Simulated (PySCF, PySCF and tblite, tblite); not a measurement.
# CH₅FO₃Si₂: a path driven as a shift of bonds, and NMR exchange

How fast is a shift of bonds in CH₅FO₃Si₂ (`O=C(O)[SiH2]O[SiH2]F`), and when do the exchanging lines merge?

Programs: PySCF 2.14.0 with density-fitted response routines of our own, and tblite 0.8.0. All values are computed, except where a source is named. Atoms count from 0 throughout.

### Step 1. The starting structure

12 atoms, charge 0, multiplicity 1; geometry from: force field or distance geometry start.

Bonds of the start (Å): C1–O2 1.37, C1–Si3 1.89, O0–C1 1.22, O2–H7 0.99, O4–Si5 1.65, Si3–H8 1.50, Si3–H9 1.47, Si3–O4 1.67, Si5–F6 1.60, Si5–H10 1.48, Si5–H11 1.49.

### Step 2. GFN2-xTB relaxation, start minimum

What the job is given:

```
{"job": {"xc": "GFN2-xTB", "basis": "xTB", "kind": "relax"}, "charge": 0, "multiplicity": 1}
O      1.217500     1.405900     0.215900
C      1.611000     0.373700    -0.293000
O      2.944500     0.060700    -0.254900
Si     0.368700    -0.806000    -1.099800
O     -1.116000    -0.871200    -0.339200
Si    -2.104700     0.201900     0.436900
F     -3.522000    -0.498000     0.655000
H      3.367500     0.820800     0.211200
H      0.908300    -2.205900    -1.125500
H      0.139700    -0.431100    -2.507600
H     -2.288400     1.415500    -0.391700
H     -1.524900     0.532800     1.764300
```

Command:

```bash
OMP_NUM_THREADS=1 python ens_run.py task.json out
```

This one command runs the whole study; its stages follow in the order run.

The log of the run:

```text
step      E/eV     max force
  0    -686.99351    1.877
  1    -687.10462    0.806
  2    -687.15415    1.438
  3    -687.18688    0.517
  4    -687.21647    0.544
  5    -687.24639    0.487
  6    -687.27258    0.544
  7    -687.29250    0.325
  8    -687.29916    0.214
  9    -687.30218    0.147
 10    -687.30476    0.156
 11    -687.30769    0.164
 12    -687.31047    0.123
 13    -687.31262    0.136
 14    -687.31417    0.117
 15    -687.31547    0.105
 16    -687.31675    0.104
 17    -687.31803    0.110
 18    -687.31926    0.132
 19    -687.32039    0.109
 20    -687.32142    0.076
 21    -687.32234    0.073
 22    -687.32313    0.089
 23    -687.32381    0.095
 24    -687.32461    0.103
 25    -687.32592    0.135
 26    -687.32796    0.176
 27    -687.33023    0.168
 28    -687.33188    0.096
 29    -687.33273    0.079
 30    -687.33334    0.092
 31    -687.33448    0.125
 32    -687.33617    0.169
 33    -687.33775    0.126
 34    -687.33844    0.061
 35    -687.33881    0.061
 36    -687.33927    0.076
 37    -687.33995    0.097
 38    -687.34105    0.102
 39    -687.34236    0.097
 40    -687.34307    0.051
 41    -687.34352    0.049
 42    -687.34398    0.054
 43    -687.34443    0.047
 44    -687.34468    0.054
 45    -687.34477    0.028
 46    -687.34484    0.026
 47    -687.34490    0.022
 48    -687.34498    0.024
 49    -687.34510    0.027
 50    -687.34521    0.021
 51    -687.34527    0.016
 52    -687.34529    0.016
 53    -687.34533    0.016
 54    -687.34538    0.027
 55    -687.34549    0.036
 56    -687.34563    0.037
 57    -687.34576    0.031
 58    -687.34586    0.028
 59    -687.34594    0.032
 60    -687.34608    0.039
 61    -687.34635    0.057
 62    -687.34678    0.065
 63    -687.34721    0.061
 64    -687.34747    0.031
 65    -687.34757    0.027
 66    -687.34764    0.031
 67    -687.34776    0.056
 68    -687.34793    0.035
 69    -687.34814    0.044
 70    -687.34822    0.018
 71    -687.34824    0.032
 72    -687.34828    0.020
 73    -687.34834    0.022
 74    -687.34840    0.032
 75    -687.34848    0.031
 76    -687.34852    0.019
 77    -687.34854    0.010
 78    -687.34856    0.009
 79    -687.34857    0.010
 80    -687.34858    0.009
 81    -687.34859    0.011
 82    -687.34861    0.012
 83    -687.34863    0.012
 84    -687.34865    0.010
 85    -687.34866    0.011
 86    -687.34868    0.010
 87    -687.34871    0.011
 88    -687.34872    0.012
 89    -687.34874    0.012
 90    -687.34877    0.014
 91    -687.34880    0.013
 92    -687.34883    0.012
 93    -687.34886    0.015
 94    -687.34889    0.018
 95    -687.34893    0.018
 96    -687.34899    0.021
 97    -687.34906    0.025
 98    -687.34918    0.029
 99    -687.34934    0.041
100    -687.34954    0.045
101    -687.34966    0.034
102    -687.34970    0.045
103    -687.34977    0.039
104    -687.34986    0.029
105    -687.34999    0.022
106    -687.35012    0.022
107    -687.35020    0.024
108    -687.35029    0.021
109    -687.35035    0.028
110    -687.35048    0.030
111    -687.35058    0.026
112    -687.35063    0.027
113    -687.35068    0.019
114    -687.35073    0.016
115    -687.35078    0.019
116    -687.35080    0.027
117    -687.35083    0.024
118    -687.35085    0.017
119    -687.35088    0.014
120    -687.35090    0.016
121    -687.35091    0.012
122    -687.35092    0.007
123    -687.35092    0.005
124    -687.35093    0.006
125    -687.35093    0.007
126    -687.35094    0.009
127    -687.35095    0.014
128    -687.35097    0.017
129    -687.35100    0.018
130    -687.35104    0.017
131    -687.35107    0.017
132    -687.35111    0.023
133    -687.35116    0.026
134    -687.35123    0.027
135    -687.35132    0.029
136    -687.35143    0.045
137    -687.35156    0.051
138    -687.35170    0.038
139    -687.35184    0.025
140    -687.35194    0.025
141    -687.35204    0.023
142    -687.35212    0.032
143    -687.35217    0.023
144    -687.35222    0.020
145    -687.35225    0.016
146    -687.35229    0.017
147    -687.35231    0.012
148    -687.35233    0.010
149    -687.35233    0.009
150    -687.35234    0.007
151    -687.35235    0.007
152    -687.35235    0.007
153    -687.35236    0.005
154    -687.35236    0.003
155    -687.35236    0.002
```

The energy fell by 0.359 eV, and the atoms moved 0.37 Å (root mean square).

### Step 3. Relaxed scan, to the middle

What the job is given:

```
{"job": {"xc": "GFN2-xTB", "basis": "xTB", "coordinate": [["d", [7, 2], 1], ["d", [7, 0], -1]], "kind": "drive"}, "charge": 0, "multiplicity": 1}
O      1.086256     1.208010     0.518750
C      1.506139     0.374636    -0.249728
O      2.799013     0.312596    -0.581091
Si     0.393464    -0.950007    -1.084039
O     -1.075494    -0.629116    -0.503822
Si    -2.000617     0.303793     0.453545
F     -3.456412    -0.339294     0.245245
H      3.308179     1.008499    -0.126317
H      0.789154    -2.278991    -0.634459
H      0.377423    -0.741814    -2.526682
H     -2.070776     1.646315    -0.081192
H     -1.655129     0.084688     1.841376
```

The log of the run:

```text
point  coordinate     E/eV
  0     -1.198     -687.32356
  1     -1.049     -687.23783
  2     -0.899     -687.09501
  3     -0.748     -686.89508
  4     -0.590     -686.64138
  5     -0.419     -686.34908
  6     -0.221     -686.07491
  7     -0.002     -685.95168
```

The highest point is number 7, 31.6 kcal/mol above the first.

### Step 4. Relaxed scan, from the middle, back

What the job is given:

```
{"job": {"xc": "GFN2-xTB", "basis": "xTB", "coordinate": [["d", [7, 2], 1], ["d", [7, 0], -1]], "kind": "drive"}, "charge": 0, "multiplicity": 1}
O      1.444757     1.164299     0.398459
C      1.701695     0.224187    -0.411413
O      2.939222     0.218197    -0.674471
Si     0.399677    -0.979080    -1.106658
O     -1.002586    -0.541687    -0.447005
Si    -2.018947     0.327580     0.471105
F     -3.440348    -0.361932     0.204868
H      2.774290     1.242608     0.184903
H      0.721252    -2.323747    -0.641041
H      0.311850    -0.778304    -2.549215
H     -2.108154     1.671966    -0.054421
H     -1.706060     0.110630     1.866485
```

The log of the run:

```text
point  coordinate     E/eV
  0     -0.207     -686.06047
  1     -0.393     -686.30717
  2     -0.556     -686.58263
  3     -0.704     -686.82816
  4     -0.845     -687.02983
  5     -0.984     -687.18306
  6     -1.123     -687.28759
  7     -1.261     -687.34231
```

### Step 5. Relaxed scan, from the middle, on

job is that of step 4.

The log of the run:

```text
point  coordinate     E/eV
  0      0.202     -686.04535
  1      0.390     -686.28764
  2      0.554     -686.56220
  3      0.702     -686.80694
  4      0.844     -687.00827
  5      0.983     -687.16178
  6      1.122     -687.26466
  7      1.260     -687.31858
```

### Step 6. Nudged elastic band, leg 1

What the job is given:

```
{"job": {"xc": "GFN2-xTB", "basis": "xTB", "kind": "neb"}, "charge": 0, "multiplicity": 1}
O      1.105431     1.213561     0.506093
C      1.518367     0.369747    -0.254481
O      2.811551     0.291522    -0.582272
Si     0.398286    -0.952184    -1.082610
O     -1.070460    -0.627736    -0.503743
Si    -2.009611     0.304225     0.439948
F     -3.463028    -0.336768     0.210556
H      3.326763     0.985726    -0.131896
H      0.789341    -2.281394    -0.629785
H      0.382098    -0.747591    -2.525836
H     -2.071458     1.648055    -0.092680
H     -1.683986     0.082272     1.832285
```

The log of the run:

```text
image   E - E0 / eV
  0       0.0000
  1       0.2602
  2       1.4013
  3       0.5864
  4       0.0430
  5       0.0224
  6       0.0204
```

The highest point is number 2, 32.3 kcal/mol above the first.

### Step 7. Saddle search, leg 1

What the job is given:

```
{"job": {"xc": "GFN2-xTB", "basis": "xTB", "kind": "saddle"}, "charge": 0, "multiplicity": 1}
O      1.440144     1.156555     0.629386
C      1.704953     0.219295    -0.182313
O      2.943396     0.218240    -0.438517
Si     0.401836    -0.982378    -0.879621
O     -0.984201    -0.516751    -0.206705
Si    -2.015772     0.342914     0.701419
F     -3.421814    -0.370626     0.414760
H      2.767039     1.240965     0.424046
H      0.704809    -2.332821    -0.417265
H      0.298344    -0.791063    -2.322532
H     -2.118689     1.687441     0.175382
H     -1.720046     0.128229     2.101959
```

The log of the run:

```text
step      E/eV     max force
  0    -685.95102   0.0287
  1    -685.95184   0.0114
  2    -685.95185   0.0035
lowest wavenumbers (cm-1): -1704.8 15.4 17.9 36.5 75.3 140.0
```

Point group Cs; 1 imaginary mode, 1705i cm⁻¹, carried by H7. Steps downhill from it reached both ends.

### Step 8. DFT refinement, start: B3LYP-D3(BJ)/def2-SVP

What the job is given:

```
{"job": {"xc": "B3LYP", "basis": "def2-SVP", "kind": "refine"}, "charge": 0, "multiplicity": 1}
O      1.086256     1.208010     0.518750
C      1.506139     0.374636    -0.249728
O      2.799013     0.312596    -0.581091
Si     0.393464    -0.950007    -1.084039
O     -1.075494    -0.629116    -0.503822
Si    -2.000617     0.303793     0.453545
F     -3.456412    -0.339294     0.245245
H      3.308179     1.008499    -0.126317
H      0.789154    -2.278991    -0.634459
H      0.377423    -0.741814    -2.526682
H     -2.070776     1.646315    -0.081192
H     -1.655129     0.084688     1.841376
```

The log of the run:

```text
step      E/eV     max force
  0    -25724.40846   0.8861
  1    -25724.55181   0.3450
  2    -25724.57558   0.2414
  3    -25724.57541   0.2281
  4    -25724.56731   0.5232
  5    -25724.57786   0.0943
  6    -25724.57677   0.1328
  7    -25724.57833   0.0238
  8    -25724.57835   0.0139
```

It took 96 s on 1 thread of Arm Neoverse V1, shared host; peak memory 0.68 GiB.

Gain 0.170 eV; displacement 0.14 Å root mean square.

**DFT refinement, saddle of leg 1: B3LYP-D3(BJ)/def2-SVP**

What the job is given:

```
{"job": {"xc": "B3LYP", "basis": "def2-SVP", "kind": "refine"}, "charge": 0, "multiplicity": 1}
O      1.449687     1.159762     0.633813
C      1.704086     0.220913    -0.179150
O      2.940640     0.213901    -0.444671
Si     0.399084    -0.977202    -0.874195
O     -0.998998    -0.526538    -0.215637
Si    -2.022333     0.338135     0.698319
F     -3.435915    -0.364964     0.424306
H      2.774673     1.237750     0.418474
H      0.710395    -2.324517    -0.411557
H      0.310031    -0.783177    -2.316644
H     -2.116947     1.682793     0.170632
H     -1.714403     0.123145     2.096312
```

The log of the run:

```text
step      E/eV     max force
  0    -25722.90860   0.9192
  1    -25723.05590   0.3715
  2    -25723.09815   0.2160
  3    -25723.10355   0.1505
  4    -25723.10570   0.3361
  5    -25723.10699   0.0609
  6    -25723.10893   0.1763
  7    -25723.10808   0.0401
  8    -25723.10921   0.0274
  9    -25723.11030   0.1124
 10    -25723.10995   0.0368
 11    -25723.11048   0.0421
 12    -25723.11095   0.0484
 13    -25723.11135   0.0501
 14    -25723.11151   0.0612
 15    -25723.11160   0.0503
 16    -25723.11102   0.1017
 17    -25723.11162   0.0260
 18    -25723.11157   0.0314
 19    -25723.11145   0.0400
 20    -25723.11122   0.0728
 21    -25723.11138   0.0587
 22    -25723.11155   0.0287
 23    -25723.11155   0.0185
 24    -25723.11159   0.0087
```

Run time: 4.4 min. Hardware: 1 thread of Arm Neoverse V1, shared host; peak memory 0.68 GiB.

The energy fell by 0.203 eV, and the atoms moved 0.23 Å (root mean square).

**DFT refinement, end: B3LYP-D3(BJ)/def2-SVP**

What the job is given:

```
{"job": {"xc": "B3LYP", "basis": "def2-SVP", "kind": "refine"}, "charge": 0, "multiplicity": 1}
O      1.873909     1.092019     0.271450
C      2.031210     0.086137    -0.596995
O      3.110536    -0.181871    -1.064817
Si     0.412786    -0.858769    -1.005628
O     -0.767550    -0.124617    -0.184788
Si    -2.163796     0.324272     0.484262
F     -3.286100    -0.661095    -0.101636
H      2.723304     1.535697     0.445157
H      0.536713    -2.236103    -0.537598
H      0.141886    -0.742302    -2.435039
H     -2.488321     1.651670     0.003678
H     -2.091284     0.064396     1.907535
```

The log of the run:

```text
step      E/eV     max force
  0    -25724.29484   0.9353
  1    -25724.41620   0.4712
  2    -25724.45202   0.2513
  3    -25724.46133   0.2582
  4    -25724.46058   0.3106
  5    -25724.46182   0.2586
  6    -25724.46431   0.3276
  7    -25724.46380   0.2115
  8    -25724.46709   0.3297
  9    -25724.46518   0.3232
 10    -25724.47103   0.2005
 11    -25724.47498   0.0645
 12    -25724.47955   0.1410
 13    -25724.48370   0.1585
 14    -25724.48986   0.2179
 15    -25724.49228   0.2797
 16    -25724.49799   0.2669
 17    -25724.50122   0.4332
 18    -25724.50400   0.2642
 19    -25724.50499   0.2038
 20    -25724.50782   0.1826
 21    -25724.50919   0.1832
 22    -25724.51069   0.1136
 23    -25724.51319   0.0881
 24    -25724.51344   0.2102
```

It took 4.5 min on 1 thread of Arm Neoverse V1, shared host; peak memory 0.68 GiB.

Diagnosis: The run ended before it met its thresholds. Numbers from the part that failed are no properties of the molecule.

### Step 9. Shieldings, start: PBE0/pcSseg-1

What the job is given:

```
{"job": {"kind": "nmr", "xc": "PBE0", "basis": "pcSseg-1", "pop": false}, "charge": 0, "multiplicity": 1}
O      1.086256     1.208010     0.518750
C      1.506139     0.374636    -0.249728
O      2.799013     0.312596    -0.581091
Si     0.393464    -0.950007    -1.084039
O     -1.075494    -0.629116    -0.503822
Si    -2.000617     0.303793     0.453545
F     -3.456412    -0.339294     0.245245
H      3.308179     1.008499    -0.126317
H      0.789154    -2.278991    -0.634459
H      0.377423    -0.741814    -2.526682
H     -2.070776     1.646315    -0.081192
H     -1.655129     0.084688     1.841376
```

The log of the run:

```text
coarse grid: 11784 points
cycle   1  E = -944.7577228301  dE =  1.029e+00  |g| = 1.216e+00  |ddm| = 3.238e+00
cycle   2  E = -944.2041113582  dE =  5.536e-01  |g| = 2.119e+00  |ddm| = 2.122e+00
cycle   3  E = -944.9927505762  dE = -7.886e-01  |g| = 3.451e-01  |ddm| = 1.527e+00
cycle   4  E = -945.0128643986  dE = -2.011e-02  |g| = 1.089e-01  |ddm| = 2.484e-01
cycle   5  E = -945.0148027462  dE = -1.938e-03  |g| = 2.369e-02  |ddm| = 7.167e-02
cycle   6  E = -945.0149042683  dE = -1.015e-04  |g| = 8.701e-03  |ddm| = 2.330e-02
cycle   7  E = -945.0149159250  dE = -1.166e-05  |g| = 2.135e-03  |ddm| = 6.114e-03
cycle   8  E = -945.0149167460  dE = -8.209e-07  |g| = 4.963e-04  |ddm| = 1.913e-03
final grid: 107152 points
cycle   9  E = -945.0900935155  dE = -1.047e-05  |g| = 1.154e-02  |ddm| = 1.377e-02
cycle  10  E = -945.0900503971  dE =  4.312e-05  |g| = 1.938e-02  |ddm| = 1.590e-02
cycle  11  E = -945.0901145319  dE = -6.413e-05  |g| = 2.349e-03  |ddm| = 1.082e-02
cycle  12  E = -945.0901155242  dE = -9.923e-07  |g| = 2.475e-04  |ddm| = 1.365e-03
cycle  13  E = -945.0901155340  dE = -9.767e-09  |g| = 7.422e-05  |ddm| = 1.992e-04
cycle  14  E = -945.0901155348  dE = -8.181e-10  |g| = 2.954e-05  |ddm| = 6.553e-05
converged SCF energy = -945.0901155348

GIAO shielding tensors (ppm)
atom      isotropic    diamagn.    paramagn.     s11        s22        s33       span
  0 O     -163.413     404.160    -567.573   -500.041   -250.829    260.632    760.673
  1 C       -1.534     257.339    -258.873   -107.284     23.061     79.622    186.906
  2 O      106.064     391.590    -285.526    -82.063    167.938    232.317    314.380
  3 Si     398.307     879.833    -481.526    346.245    379.266    469.411    123.166
  4 O      287.881     399.488    -111.607    243.581    265.928    354.132    110.551
  5 Si     376.926     877.500    -500.573    359.396    377.196    394.187     34.790
  6 F      335.594     465.901    -130.308    253.712    358.088    394.980    141.268
  7 H       24.700      30.438      -5.738     18.803     22.948     32.349     13.546
  8 H       26.490      28.780      -2.290     22.765     25.126     31.580      8.815
  9 H       26.490      28.466      -1.976     22.764     25.126     31.580      8.816
 10 H       26.655      29.995      -3.340     22.850     25.231     31.885      9.035
 11 H       26.654      30.379      -3.724     22.851     25.227     31.886      9.036
```

It took 15 s on 1 thread of Arm Neoverse V1, shared host; peak memory 0.81 GiB.

This run: HOMO -8.27 eV, LUMO -0.85 eV; dipole 3.11 D.

[end of part 1 of 2]
